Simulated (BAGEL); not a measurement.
# B3LYP/def2-SVPD (density fitting with qzvpp-jkfit) run of C2H5BN− (SMILES C[BH2-]C#N)

What is the energy change on altering one bond length of C2H5BN− at B3LYP/def2-SVPD (density fitting with qzvpp-jkfit)? 

The results are computed with BAGEL 1.2.2.

### Step 1. The structure to begin with

C2H5BN−: 9 atoms, total charge -1, spin state singlet. As SMILES, `C[BH2-]C#N`. The coordinates come from a GFN2-xTB relaxation.

Bond lengths: C1–B2 1.652 Å, B2–C3 1.558 Å, C3–N4 1.158 Å, C1–H5 1.094 Å, C1–H6 1.095 Å, C1–H7 1.094 Å, B2–H8 1.224 Å, B2–H9 1.224 Å. Some angles: C1–B2–C3 109.0°, B2–C3–N4 178.8°, C1–B2–H8 110.9°, C1–B2–H9 110.9°, C3–B2–H8 108.1°, C3–B2–H9 107.9°, B2–C1–H5 112.1°, B2–C1–H6 111.5°, B2–C1–H7 112.2°, H8–B2–H9 109.9°.

### Step 2. The energy at B3LYP/def2-SVPD (density fitting with qzvpp-jkfit)

job.json reads:

```json
{ "bagel" : [

{
  "title" : "molecule",
  "basis" : "def2-svpd.json",
  "df_basis" : "qzvpp-jkfit",
  "angstrom" : true,
  "geometry" : [
    { "atom" : "C", "xyz" : [      -0.586140,       0.779540,      -0.476040 ] },
    { "atom" : "B", "xyz" : [       0.171380,      -0.153470,       0.657690 ] },
    { "atom" : "C", "xyz" : [       0.913940,      -1.320330,      -0.058630 ] },
    { "atom" : "N", "xyz" : [       1.464450,      -2.200830,      -0.571280 ] },
    { "atom" : "H", "xyz" : [       0.118230,       1.206840,      -1.195750 ] },
    { "atom" : "H", "xyz" : [      -1.117720,       1.618200,      -0.015570 ] },
    { "atom" : "H", "xyz" : [      -1.323540,       0.213110,      -1.051590 ] },
    { "atom" : "H", "xyz" : [       0.999280,       0.499980,       1.278830 ] },
    { "atom" : "H", "xyz" : [      -0.639870,      -0.643050,       1.432340 ] }
  ]
},

{
  "title" : "ks",
  "xc_func" : "b3lyp",
  "charge" : -1
},

{
  "title" : "print",
  "file" : "orbitals.molden",
  "orbitals" : true
}

]}
```

The basis set def2-SVPD is read from a file made from the Basis Set Exchange's data (not shown).

On the command line:

```bash
BAGEL_NUM_THREADS=1 BAGEL job.json > job.out
```

Log:

```text
* using 1 threads per process

  ===============================================================
  ===============================================================

  *** Geometry ***

  { "atom" : "C", "xyz" : [     -1.107644,      1.473117,     -0.899585 ] },
  { "atom" : "B", "xyz" : [      0.323861,     -0.290016,      1.242854 ] },
  { "atom" : "C", "xyz" : [      1.727096,     -2.495062,     -0.110795 ] },
  { "atom" : "N", "xyz" : [      2.767409,     -4.158966,     -1.079563 ] },
  { "atom" : "H", "xyz" : [      0.223422,      2.280597,     -2.259640 ] },
  { "atom" : "H", "xyz" : [     -2.112185,      3.057955,     -0.029423 ] },
  { "atom" : "H", "xyz" : [     -2.501128,      0.402720,     -1.987217 ] },
  { "atom" : "H", "xyz" : [      1.888366,      0.944825,      2.416638 ] },
  { "atom" : "H", "xyz" : [     -1.209179,     -1.215188,      2.706730 ] },

  Number of auxiliary basis functions:      392

  Since a DF basis is specified, we compute 2- and 3-index integrals:
    o Being stored without compression. Storage requirement is 0.045 GB

  Number of basis functions:      120
  Number of electrons      :       29

    * METHOD: MOLECULE                             0.17

  *** Kohn-Sham DFT ***

    * Removing 16144 points whose weight is below 1.00e-10
    * Grid points: 118010

  === Nuclear Repulsion ===
    91.5942669751

       - DIIS with orbital gradients will be used.

  === KS iteration (b3lyp / def2-svpd.json) ===
      0       -124.63525142          0.09166818           0.42
      1       -122.51482634          0.12010396           0.46
      2        -93.00397915          0.12781624           0.42
      3       -138.79348720          0.14343471           0.41
      4       -154.67037307          0.07635680           0.46
      5       -157.54435270          0.04413335           0.41
      6       -155.65578218          0.07694707           0.41
      7       -154.54627305          0.06511477           0.44
      8       -158.63950941          0.01313631           0.42
      9       -158.64386825          0.01453079           0.42
     10       -158.76199183          0.00494914           0.45
     11       -158.77575418          0.00192289           0.42
     12       -158.77777917          0.00040732           0.42
     13       -158.77784700          0.00012017           0.41
     14       -158.77785309          0.00002356           0.40
     15       -158.77785331          0.00000985           0.42
     16       -158.77785336          0.00000346           0.41
     17       -158.77785335          0.00000525           0.40
     18       -158.77785337          0.00000051           0.41
     19       -158.77785337          0.00000009           0.42
     20       -158.77785337          0.00000005           0.41
     21       -158.77785337          0.00000002           0.41
     22       -158.77785337          0.00000000           0.41
    * SCF iteration converged.

    * Permanent dipole moment:
           (    0.460368,    -0.613825,     0.401092) a.u.

    * METHOD: KS                                  10.36

    * METHOD: PRINT                                0.03

  ===============================================================
```

It took 11 s on 1 thread of Arm Neoverse V2, shared host; peak memory 0.62 GiB.

### Step 3. The distorted shape

calc.json reads:

```json
{ "bagel": [

{
  "title": "molecule",
  "basis": "def2-svpd.json",
  "df_basis": "qzvpp-jkfit",
  "angstrom": true,
  "geometry": [
    { "atom": "C", "xyz": [      -1.192148,       1.525938,      -1.383012 ] },
    { "atom": "B", "xyz": [       0.171380,      -0.153470,       0.657690 ] },
    { "atom": "C", "xyz": [       0.913940,      -1.320330,      -0.058630 ] },
    { "atom": "N", "xyz": [       1.464450,      -2.200830,      -0.571280 ] },
    { "atom": "H", "xyz": [      -0.487778,       1.953238,      -2.102722 ] },
    { "atom": "H", "xyz": [      -1.723728,       2.364598,      -0.922542 ] },
    { "atom": "H", "xyz": [      -1.929548,       0.959508,      -1.958562 ] },
    { "atom": "H", "xyz": [       0.999280,       0.499980,       1.278830 ] },
    { "atom": "H", "xyz": [      -0.639870,      -0.643050,       1.432340 ] }
  ]
},

{ "title": "ks", "xc_func": "b3lyp", "charge": -1 },

{ "title": "print", "file": "orbitals.molden", "orbitals": true }

]}
```

The basis set def2-SVPD is read from a file made from the Basis Set Exchange's data (not shown).

On the command line:

```bash
BAGEL_NUM_THREADS=1 BAGEL calc.json > calc.out
```

Log:

```text
* using 1 threads per process

  ===============================================================
  ===============================================================

  *** Geometry ***

  { "atom" : "C", "xyz" : [     -2.252833,      2.883605,     -2.613514 ] },
  { "atom" : "B", "xyz" : [      0.323861,     -0.290016,      1.242854 ] },
  { "atom" : "C", "xyz" : [      1.727096,     -2.495062,     -0.110795 ] },
  { "atom" : "N", "xyz" : [      2.767409,     -4.158966,     -1.079563 ] },
  { "atom" : "H", "xyz" : [     -0.921767,      3.691085,     -3.973569 ] },
  { "atom" : "H", "xyz" : [     -3.257374,      4.468443,     -1.743352 ] },
  { "atom" : "H", "xyz" : [     -3.646317,      1.813207,     -3.701146 ] },
  { "atom" : "H", "xyz" : [      1.888366,      0.944825,      2.416638 ] },
  { "atom" : "H", "xyz" : [     -1.209179,     -1.215188,      2.706730 ] },

  Number of auxiliary basis functions:      392

  Since a DF basis is specified, we compute 2- and 3-index integrals:
    o Being stored without compression. Storage requirement is 0.045 GB

  Number of basis functions:      120
  Number of electrons      :       29

    * METHOD: MOLECULE                             0.16

  *** Kohn-Sham DFT ***

    * Removing 13832 points whose weight is below 1.00e-10
    * Grid points: 120322

  === Nuclear Repulsion ===
    79.8321736150

       - DIIS with orbital gradients will be used.

  === KS iteration (b3lyp / def2-svpd.json) ===
      0       -110.57781340          0.11908215           0.42
      1        -80.55696518          0.15550321           0.44
      2        -63.67034824          0.16995027           0.42
      3       -131.90434582          0.11762108           0.40
      4       -145.04867563          0.10946284           0.47
      5       -157.95039274          0.03235246           0.40
      6       -157.32108486          0.04252677           0.40
      7       -158.62345613          0.00769923           0.45
      8       -158.65847140          0.00390858           0.40
      9       -158.66581568          0.00139368           0.40
     10       -158.66714551          0.00029680           0.41
     11       -158.66719158          0.00008425           0.41
     12       -158.66719516          0.00003300           0.41
     13       -158.66719587          0.00000455           0.40
     14       -158.66719588          0.00000230           0.40
     15       -158.66719588          0.00000064           0.44
     16       -158.66719588          0.00000059           0.41
     17       -158.66719588          0.00000009           0.40
     18       -158.66719588          0.00000008           0.40
     19       -158.66719588          0.00000002           0.40
     20       -158.66719588          0.00000000           0.40
    * SCF iteration converged.

    * Permanent dipole moment:
           (   -0.025790,     0.019491,    -0.085784) a.u.

    * METHOD: KS                                   9.37

    * METHOD: PRINT                                0.03

  ===============================================================
```

Run time: 9.9 s. Hardware: 1 thread of Arm Neoverse V2, shared host; peak memory 0.63 GiB.

### Step 4. Summary of results

Level: B3LYP/def2-SVPD (density fitting with qzvpp-jkfit).

| quantity | value |
| --- | --- |
| first shape: total energy | -158.77785 Eh |
| first shape: HOMO energy | -2.53 eV |
| first shape: LUMO energy | 4.24 eV |
| first shape: HOMO–LUMO gap (to an unbound level, set by the basis) | 6.76 eV |
| distorted shape: total energy | -158.66720 Eh |
| distorted shape: HOMO energy | -0.94 eV |
| distorted shape: LUMO energy | 2.70 eV |
| distorted shape: HOMO–LUMO gap (to an unbound level, set by the basis) | 3.63 eV |
| energy change with the C1–B2 bond stretched from 1.652 to 2.974 Å | 3.011 eV |

**Reading.** With the C1–B2 bond stretched from 1.652 to 2.974 Å the energy rises by 3.01 eV (291 kJ/mol). The first shape isn't relaxed at this level, so the change isn't measured from a minimum.
